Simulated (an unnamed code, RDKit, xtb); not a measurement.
**Isomers of C6H9F, a sample narrowed down**

A sample of isomers of C6H9F is drawn. Aim: find which of them has the lowest free energy at 298.15 K, then its properties. The sample is small against all isomers, and the most stable one of this formula need not be in it.

Plan: many cheap relaxations first (GFN2-xTB), then density-functional screening, relaxation at r2SCAN-D4/def2-SVP, vibrations (at GFN2-xTB) and a final energy. The numbers are computed, not measured.

### 1 Drawing up candidates

Isomers were taken from a list of plausible structures; this is a sample, not all of them. That gives 14 candidates.

```csv
label,SMILES,spin
c018,C=C=CC(C)(C)F,singlet
c163,CC(C)C1=C[C@@H]1F,singlet
c253,CC#C[C@H](F)CC,singlet
c255,C=C=C[C@H](F)CC,singlet
c262,C=CC[C@H](F)C=C,singlet
c276,CC#CC(C)(C)F,singlet
c372,C=C1[C@H](C)C[C@@H]1F,singlet
c406,C=C(/C=C\C)CF,singlet
c616,C[C@]12C[C@H](C1)[C@@H]2F,singlet
c668,C[C@@H](F)[C@H]1C=CC1,singlet
c814,C=C(C)CC(=C)F,singlet
c920,C/C=C/C1(F)CC1,singlet
c953,CCCC1=C[C@@H]1F,singlet
c978,FCC1CC=CC1,singlet
```

Candidates are built by distance geometry, with a force field where one applies, in up to four conformers (letters a to d).

**Question.** With final energies at CCSD(T)/def2-SVP + MP2/def2-TZVPP - MP2/def2-SVP, which structure will this search put lowest in free energy, and by what margin?

| quantity | value |
| --- | --- |
| lowest structure found | FCC1CC=CC1, singlet |
| next finalist | C=C(C)CC(=C)F, singlet, 8.8 kcal/mol higher in G |
| share at equilibrium, among the finalists | 100.0 % |

The lowest structure found is `FCC1CC=CC1`. Among the finalists first place is clear (8.8 kcal/mol); structures outside the list aren't covered. GFN2-xTB, HF/STO-3G, r2SCAN-D4/def2-SVP, r2SCAN-D4/def2-SVP, relaxed, HF/def2-SVP and MP2/def2-SVP already put its bonding pattern lowest among the structures in one piece. 3 minima inside the window were never screened. Lowest found is not proven lowest: the search is finite, and each finalist counts with one conformer. Only 14 drawn patterns were tried, so whole families of isomers are missing, and the result ranks this sample alone.

One program was a development build of the unnamed code.
